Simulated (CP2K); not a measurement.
**CH8BSbSi (SMILES B[SiH2][SbH][CH3]): a chain of runs**

Aim: a geometry optimisation (GFN1-xTB), then vibrational wavenumbers of CH8BSbSi. 

The calculation is run with CP2K 2026.2.

5 further runs of the same task are left out: 2 that didn't finish, 3 set aside as unsound or not needed.

**1. The molecule**

CH8BSbSi: 12 atoms, total charge 0, spin state singlet. SMILES: `B[SiH2][SbH][CH3]`. Geometry: a rough force-field guess. This is one conformer, not always the lowest. The run starts from this shape.

Bond lengths: B1–Si2 1.902 Å, Si2–Sb3 2.491 Å, Sb3–C4 2.202 Å, B1–H5 1.185 Å, B1–H6 1.245 Å, Si2–H7 1.453 Å, Si2–H8 1.439 Å, Sb3–H9 1.804 Å, C4–H10 1.129 Å, C4–H11 1.108 Å, C4–H12 1.057 Å. Some angles: B1–Si2–Sb3 108.6°, Si2–Sb3–C4 94.7°, B1–Si2–H7 110.1°, B1–Si2–H8 109.5°, Sb3–Si2–H7 108.4°, Sb3–Si2–H8 108.4°, Si2–B1–H5 123.3°, Si2–B1–H6 120.0°, Si2–Sb3–H9 93.4°, C4–Sb3–H9 91.9°.

**2. A structure relaxation at GFN1-xTB (run 1)**

Input file molecule.pdb:

```
HETATM    1 B    MOL A   1      -1.187   1.487  -0.151  1.00  0.00           B
HETATM    2 Si   MOL A   1      -1.444  -0.285   0.492  1.00  0.00          SI
HETATM    3 Sb   MOL A   1       0.756  -1.185   1.237  1.00  0.00          SB
HETATM    4 C    MOL A   1       1.754  -0.851  -0.697  1.00  0.00           C
HETATM    5 H    MOL A   1      -0.534   1.744  -1.106  1.00  0.00           H
HETATM    6 H    MOL A   1      -1.818   2.432   0.358  1.00  0.00           H
HETATM    7 H    MOL A   1      -1.950  -1.134  -0.573  1.00  0.00           H
HETATM    8 H    MOL A   1      -2.332  -0.261   1.624  1.00  0.00           H
HETATM    9 H    MOL A   1       1.316   0.410   1.868  1.00  0.00           H
HETATM   10 H    MOL A   1       1.222  -1.550  -1.407  1.00  0.00           H
HETATM   11 H    MOL A   1       1.505   0.188  -0.992  1.00  0.00           H
HETATM   12 H    MOL A   1       2.789  -1.050  -0.618  1.00  0.00           H
END
```

Input file run.inp:

```
&GLOBAL
  PROJECT_NAME run
  RUN_TYPE GEO_OPT
  PRINT_LEVEL LOW
&END GLOBAL

&FORCE_EVAL
  METHOD QUICKSTEP
  &DFT
    &QS
      METHOD XTB
      EPS_DEFAULT 1.0E-10
      &XTB
        GFN_TYPE 1
        CHECK_ATOMIC_CHARGES F
      &END XTB
    &END QS
    &POISSON
      PERIODIC NONE
      POISSON_SOLVER ANALYTIC
    &END POISSON
    &SCF
      SCF_GUESS ATOMIC
      EPS_SCF 1.0E-07
      MAX_SCF 40
      &OT
        MINIMIZER CG
        PRECONDITIONER FULL_SINGLE_INVERSE
      &END OT
      &OUTER_SCF
        EPS_SCF 1.0E-07
        MAX_SCF 10
      &END OUTER_SCF
    &END SCF
    # extra output
    &PRINT
      &MOMENTS
        PERIODIC F
        REFERENCE COM
        MAX_MOMENT 1
      &END MOMENTS
      &MULLIKEN OFF
      &END MULLIKEN
      &HIRSHFELD OFF
      &END HIRSHFELD
    &END PRINT
  &END DFT
  # atoms, cell and kinds
  &SUBSYS
    # box in angstrom
    &CELL
      ABC 13.1 12 11.3
      PERIODIC NONE
    &END CELL
    &TOPOLOGY
      COORD_FILE_NAME molecule.pdb
      COORD_FILE_FORMAT PDB
      CONN_FILE_FORMAT OFF
      &CENTER_COORDINATES
      &END CENTER_COORDINATES
    &END TOPOLOGY
  &END SUBSYS
&END FORCE_EVAL

# ionic moves
&MOTION
  &GEO_OPT
    OPTIMIZER BFGS
    MAX_ITER 100
    MAX_FORCE 1.0E-04
    RMS_FORCE 6.7E-05
  &END GEO_OPT
  # extra output
  &PRINT
    &TRAJECTORY
      &EACH
        GEO_OPT 1
      &END EACH
    &END TRAJECTORY
    &FORCES ON
      &EACH
        GEO_OPT 1
      &END EACH
    &END FORCES
    &RESTART OFF
    &END RESTART
    &RESTART_HISTORY OFF
    &END RESTART_HISTORY
  &END PRINT
&END MOTION
```

Run with:

```console
$ OMP_NUM_THREADS=1 cp2k.psmp -i run.inp -o run.out
```

The log of the run:

```text
CP2K| version string:                                       CP2K version 2026.2
[...]
 GLOBAL| Method name                                                        CP2K
[...]
 GLOBAL| Run type                                                        GEO_OPT
[...]
                             - Atoms:                                         12
[...]
                             - Spherical basis functions:                     42
[...]
 Number of electrons:                                                         24
[...]
     1 OT CG       0.80E-01    0.0     0.12263036       -11.9682165878 -1.20E+01
[...]
  *** SCF run converged in    26 steps ***
[...]
 ENERGY| Total FORCE_EVAL ( QS ) energy [hartree]            -12.119799964444697
[...]
 OPT| Step number                                                              0
[...]
 OPT| Total energy [hartree]                                      -12.1197999644
[...]
 OPT| Step number                                                             31
[...]
 OPT| Total energy [hartree]                                      -12.1355389719
[...]
 OPT| Step number                                                             32
[...]
 OPT| Total energy [hartree]                                      -12.1355393185
[...]
 ***                    GEOMETRY OPTIMIZATION COMPLETED                      ***
[...]
     8 OT CG       0.14E+00    0.0     0.00000009       -12.1355393185 -1.67E-12
  *** SCF run converged in     8 steps ***
[...]
 TB_DIPOLE| Moment [Debye]          1.19815561      -1.01528335       0.85884679
 TB_DIPOLE| Derivative [a.u.]       0.00000000       0.00000000       0.00000000
 ENERGY| Total FORCE_EVAL ( QS ) energy [hartree]            -12.135539318489283
[...]
```

It took 6.9 s on 1 thread of AMD EPYC 7R43 (Zen 3), shared host; peak memory 0.19 GiB.

Steps, from the record of the run:

```
step  energy from the first frame kept (eV)  largest force (eV/Å)
   1                                 0.0000                1.0812
   3                                -0.1023                0.2366
   5                                -0.1159                0.1020
   7                                -0.1246                0.1897
   9                                -0.1349                0.1590
  11                                -0.1410                0.0979
  13                                -0.1458                0.0562
  15                                -0.1484                0.0473
  17                                -0.1494                0.0701
  19                                -0.1502                0.0233
  21                                -0.1506                0.0243
  23                                -0.1509                0.0216
  25                                -0.1511                0.0208
  27                                -0.1512                0.0083
  29                                -0.1512                0.0102
  31                                -0.1512                0.0045
  33                                -0.1513                0.0038
```

After the run. Bond lengths: B1–Si2 1.950 Å, Si2–Sb3 2.554 Å, Sb3–C4 2.183 Å, B1–H5 1.201 Å, B1–H6 1.201 Å, Si2–H7 1.463 Å, Si2–H8 1.462 Å, Sb3–H9 1.696 Å, C4–H10 1.087 Å, C4–H11 1.086 Å, C4–H12 1.086 Å. Some angles: B1–Si2–Sb3 110.7°, Si2–Sb3–C4 94.4°, B1–Si2–H7 112.4°, B1–Si2–H8 112.2°, Sb3–Si2–H7 109.0°, Sb3–Si2–H8 110.4°, Si2–B1–H5 124.0°, Si2–B1–H6 123.6°, Si2–Sb3–H9 91.5°, C4–Sb3–H9 93.4°.

**3. Vibrational wavenumbers at GFN1-xTB (run 2)**

Input file molecule.xyz:

```xyz
12

B      4.981952     7.120271     5.258447
Si     4.855172     5.282859     5.899627
Sb     7.130807     4.449804     6.704627
C      8.093050     4.679712     4.758181
H      5.396703     7.425030     4.173278
H      4.894526     8.081221     5.974291
H      4.349522     4.368737     4.875757
H      3.854302     5.135048     6.955465
H      7.570252     6.005317     7.217025
H      7.667378     3.967969     4.055913
H      7.988675     5.676739     4.340938
H      9.152637     4.460213     4.855459
```

Input file cp2k_ase.py:

```python
import numpy as np
from ase.io import read
from ase.calculators.cp2k import CP2K
from ase.vibrations import Vibrations
from ase.thermochemistry import IdealGasThermo

atoms = read("molecule.xyz")
atoms.set_cell([13.3, 12.1, 11.2])
atoms.center()
inp = """
&FORCE_EVAL
  METHOD QS
  &DFT
    CHARGE 0
    MULTIPLICITY 1
    &QS
      METHOD XTB
      EPS_DEFAULT 1.0E-10
      &XTB
        GFN_TYPE 1
        CHECK_ATOMIC_CHARGES F
      &END XTB
    &END QS
    &POISSON
      PERIODIC NONE
      POISSON_SOLVER ANALYTIC
    &END POISSON
    &SCF
      SCF_GUESS ATOMIC
      EPS_SCF 1.0E-08
      MAX_SCF 80
      &DIAGONALIZATION
        ALGORITHM STANDARD
      &END DIAGONALIZATION
      &MIXING
        METHOD BROYDEN_MIXING
        ALPHA 0.2
        NBUFFER 8
      &END MIXING
    &END SCF
    &PRINT
      &MOMENTS
        PERIODIC F
        REFERENCE COM
        MAX_MOMENT 1
      &END MOMENTS
      &MULLIKEN OFF
      &END MULLIKEN
      &HIRSHFELD OFF
      &END HIRSHFELD
    &END PRINT
  &END DFT
  &SUBSYS
  &END SUBSYS
&END FORCE_EVAL
"""
calc = CP2K(command="cp2k.psmp -s", label="molecule", inp=inp, basis_set=None, basis_set_file=None, potential_file=None, pseudo_potential=None, xc=None, cutoff=None, max_scf=None, charge=None, uks=False,
            force_eval_method=None, print_level="LOW", poisson_solver=None, stress_tensor=False)
atoms.calc = calc
energy = atoms.get_potential_energy()
print(f"energy {energy:.6f} eV")
vib = Vibrations(atoms, delta=0.02)
vib.run()
vib.summary()
modes = vib.get_energies()[-30:]
thermo = IdealGasThermo(vib_energies=modes, potentialenergy=energy, atoms=atoms, geometry="nonlinear", symmetrynumber=1, spin=0, ignore_imag_modes=True)
thermo.get_gibbs_energy(temperature=500, pressure=101325.0)
```

Run with:

```console
$ OMP_NUM_THREADS=1 python cp2k_ase.py
```

The log of the run:

```text
--------------------------------------------------------------------------
MPI_ABORT was invoked on rank 0 in communicator MPI_COMM_WORLD
  Proc: [[48323,0],0]
AssertionError
<dir> RuntimeWarning: CP2K-shell not ready, sending SIGTERM.
```

molecule.out:

```text
CP2K| version string:                                       CP2K version 2026.2
 CP2K| Input file name                                              molecule.inp

 GLOBAL| Basis set file name                                           BASIS_SET
 GLOBAL| Potential file name                                           POTENTIAL
 GLOBAL| Coordinate file name                                      __STD_INPUT__
 GLOBAL| Method name                                                        CP2K
 GLOBAL| Project name                                                   molecule
 GLOBAL| Run type                                                   ENERGY_FORCE
 GLOBAL| FFT library                                                       FFTW3
 GLOBAL| Diagonalization library                                       ScaLAPACK
 GLOBAL| Global print level                                                  LOW
 GLOBAL| Total number of message passing processes                             1
 GLOBAL| Number of threads for this process                                    1
 GLOBAL| CPU model name                          AMD EPYC 7R43 64-Core Processor

 GENERATE|  Preliminary Number of Bonds generated:                             0
 GENERATE|  Achieved consistency in connectivity generation.

 *** WARNING in qs_kind_types.F:2330 :: Information provided in the input ***
 *** file regarding BASIS for KIND <B> will be ignored!                   ***

 *** WARNING in qs_kind_types.F:2330 :: Information provided in the input ***
 *** file regarding BASIS for KIND <Si> will be ignored!                  ***

 *** WARNING in qs_kind_types.F:2330 :: Information provided in the input ***
 *** file regarding BASIS for KIND <Sb> will be ignored!                  ***

 *** WARNING in qs_kind_types.F:2330 :: Information provided in the input ***
 *** file regarding BASIS for KIND <C> will be ignored!                   ***

 *** WARNING in qs_kind_types.F:2330 :: Information provided in the input ***
[... 43 lines left out ...]
  Step     Update method      Time    Convergence         Total energy    Change
[... 70 lines left out ...]
    70 Broy./Diag. 0.20E+00    0.0     0.00000219       -12.1355406655 -1.29E-07
    71 Broy./Diag. 0.20E+00    0.0     0.00000667       -12.1355407390 -7.35E-08
    72 Broy./Diag. 0.20E+00    0.0     0.00000204       -12.1355398129  9.26E-07
    73 Broy./Diag. 0.20E+00    0.0     0.00000246       -12.1355395131  3.00E-07
    74 Broy./Diag. 0.20E+00    0.0     0.00000294       -12.1355392412  2.72E-07
    75 Broy./Diag. 0.20E+00    0.0     0.00000045       -12.1355397296 -4.88E-07
    76 Broy./Diag. 0.20E+00    0.0     0.00000238       -12.1355396609  6.87E-08
    77 Broy./Diag. 0.20E+00    0.0     0.00000058       -12.1355395512  1.10E-07
    78 Broy./Diag. 0.20E+00    0.0     0.00000058       -12.1355395718 -2.06E-08
    79 Broy./Diag. 0.20E+00    0.0     0.00000147       -12.1355395753 -3.48E-09
    80 Broy./Diag. 0.20E+00    0.0     0.00000129       -12.1355396134 -3.80E-08

  Leaving inner SCF loop after reaching    80 steps.

  Core Hamiltonian energy:                                    -12.26260748352188
  Repulsive potential energy:                                   0.12017918411985
  Electronic energy:                                            0.01183961780598
  DFTB3 3rd order energy:                                      -0.00028334809683
  Dispersion energy:                                           -0.00466758366633
  Correction for halogen bonding:                               0.00000000000000

  Total energy:                                               -12.13553961335921

 *******************************************************************************
 *   ___                                                                       *
 *  /   \                                                                      *
 * [ABORT]                                                                     *
 *  \___/     SCF run NOT converged. To continue the calculation regardless,   *
 *    |             please set the keyword IGNORE_CONVERGENCE_FAILURE.         *
 *  O/|                                                                        *
 * /| |                                                                        *
 * / \                                                            qs_scf.F:702 *
 *******************************************************************************

 ===== Routine Calling Stack =====

            4 scf_env_do_scf
            3 qs_energies
            2 qs_forces
            1 CP2K
```

Run time: 2.4 s. Hardware: 1 thread of AMD EPYC 7R43 (Zen 3), shared host; peak memory 0.19 GiB.

No converged result was reached.

**4. Results**

```
                                                  quantity                      value
                  run 1, GFN1-xTB: total energy at the end               -12.13554 Eh
run 1, GFN1-xTB: dipole moment (from atomic charges alone)                     1.79 D
                        run 1, GFN1-xTB: dispersion energy              -12.25 kJ/mol
                                           run 2, GFN1-xTB  no result (not converged)
```

In words: The dipole (run 1, GFN1-xTB) comes from point charges on the atoms alone, without atomic dipoles, so it is partial. The optimisation (run 1, GFN1-xTB) took 32 steps and changed the energy by -0.428 eV. 1 of the 2 runs did not end normally.
